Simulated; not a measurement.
# CCl2F2: one candidate structure

Aim: relax CCl2F2 from this start, SrFe2As2 type (Fmmm, No. 69), and see where it ends.

Method: DFT PBE, scalar-relativistic, plane waves, PAW.

4 further runs of the same task are left out: 2 that didn't finish, 2 set aside as unsound or not needed. Runs told in other sessions of the task aren't counted.

**1. The starting structure**

The structure is orthorhombic, space group Fmmm (No. 69). Conventional cell: a = 5.596 Å, b = 5.658 Å, c = 12.472 Å, α = 90.00°, β = 90.00°, γ = 90.00°. C (site symmetry mmm) has 8 F at 3.29 to 3.32 Å and 8 Cl at 3.70 Å in its first shell of neighbours. Cl (site symmetry 222) has 4 F at 2.43 Å in its first shell of neighbours. F (site symmetry mm2) has 4 Cl at 2.43 Å in its first shell of neighbours.

Coordinates:

```xyz
5
Lattice="0.0000 2.8289 6.2359 2.7981 0.0000 6.2359 2.7981 2.8289 0.0000" Properties=species:S:1:pos:R:3 pbc="T T T"
C     0.0000    0.0000    0.0000
Cl    4.1971    4.2434    9.3539
Cl    1.3990    1.4145    3.1180
F     2.7981    2.8289    4.5048
F     2.7981    2.8289    7.9670
```

This is candidate A: SrFe2As2 type (Fmmm, No. 69).

**2. Probe: one point at the start (candidate A)**

File input.yaml:

```yaml
crystal:
  lattice:
    - [0.0, 2.8289310285, 6.2359411276]
    - [2.79809744, 0.0, 6.2359411276]
    - [2.79809744, 2.8289310285, 0.0]
  atoms:
    - { symbol: C, position: [0.0, 0.0, 0.0] }
    - { symbol: Cl, position: [0.75, 0.75, 0.75] }
    - { symbol: Cl, position: [0.25, 0.25, 0.25] }
    - { symbol: F, position: [0.3612, 0.3612, 0.6388] }
    - { symbol: F, position: [0.6388, 0.6388, 0.3612] }
basis:
  ecutwfc: 420
kpoints:
  mp_grid: { grid: [6, 6, 6] }
hamiltonian:
  xc: pbe
scf:
  occupations: { method: gaussian, width: 0.1 }
  lower_state_search: "off"
output:
  forces: true
  stress: true
  eigenvalues: true
```

The run is started by

```sh
$ dft run input.yaml --threads 1 --pin off --max-ram 2560MiB --backend cpu --events-out ev --progress --plain --runs-dir out
```

The program printed, shortened:

```text
Warning: RAYON_NUM_THREADS=1 ignored (pool sized by the plan → 1); use --threads N
[...]
Pseudopotentials: kind: paw
Pseudopotential: C, paw, valence charge 4, recommended cutoff 420 eV (normal), C.paw
Pseudopotential: Cl, paw, valence charge 7, recommended cutoff 420 eV (normal), Cl.paw
Pseudopotential: F, paw, valence charge 7, recommended cutoff 420 eV (normal), F.paw
Functional definition: PBE
[...]
Crystal: 5 atoms, lattice volume = 98.723 Å³
Basis set: ecut = 420 eV, 1941 PW (Γ), exchange–correlation on 96×96×54 points (8 copies of the dense FFT grid, shifted against one another)
Bands: 21, of which v1, the nominal top of the filled ones, is band 16 counted from 1 (15 counted from 0)
Symmetry: 8 space group operations
[...]
SCF converged after 11 iterations
Free energy (F): -4010.806773 eV
[...]
E sigma→0 (E₀):  -4010.784088 eV
Entropy (-TS):   -0.045370 eV (-9.074 meV/atom)
Fermi energy:    0.489738 eV
[...]
--- Forces (eV/Å), atoms counted from 1 ---
  atom   1  C      0.00000000     0.00000000     0.00000000
  atom   2  Cl    -0.00000000     0.00000000     0.00000000
  atom   3  Cl     0.00000000    -0.00000000     0.00000000
  atom   4  F      0.00000000     0.00000000     1.58608230
  atom   5  F     -0.00000000    -0.00000000    -1.58608230
[...]
--- Stress (GPa, compression-positive) ---
       -0.986959      -0.000000       0.000000
       -0.000000      -0.039959       0.000000
        0.000000       0.000000       1.983430
  P = ⅓ Tr σ = 0.3188 GPa (3.188 kbar)
--- Band table (eV; the first three rows and the last of 46) ---
[... band rows left out ...]
[...]
```

It took 7.3 s on 1 thread of Arm Neoverse V2, shared host; peak memory 0.39 GiB.

The probe gives pressure 0.3 GPa, largest force 1.59 eV/Å, gap on this mesh none (metal). Stress or forces are large, so a loose relaxation on a coarse mesh comes first.

(Continued in part 2 of 4.)
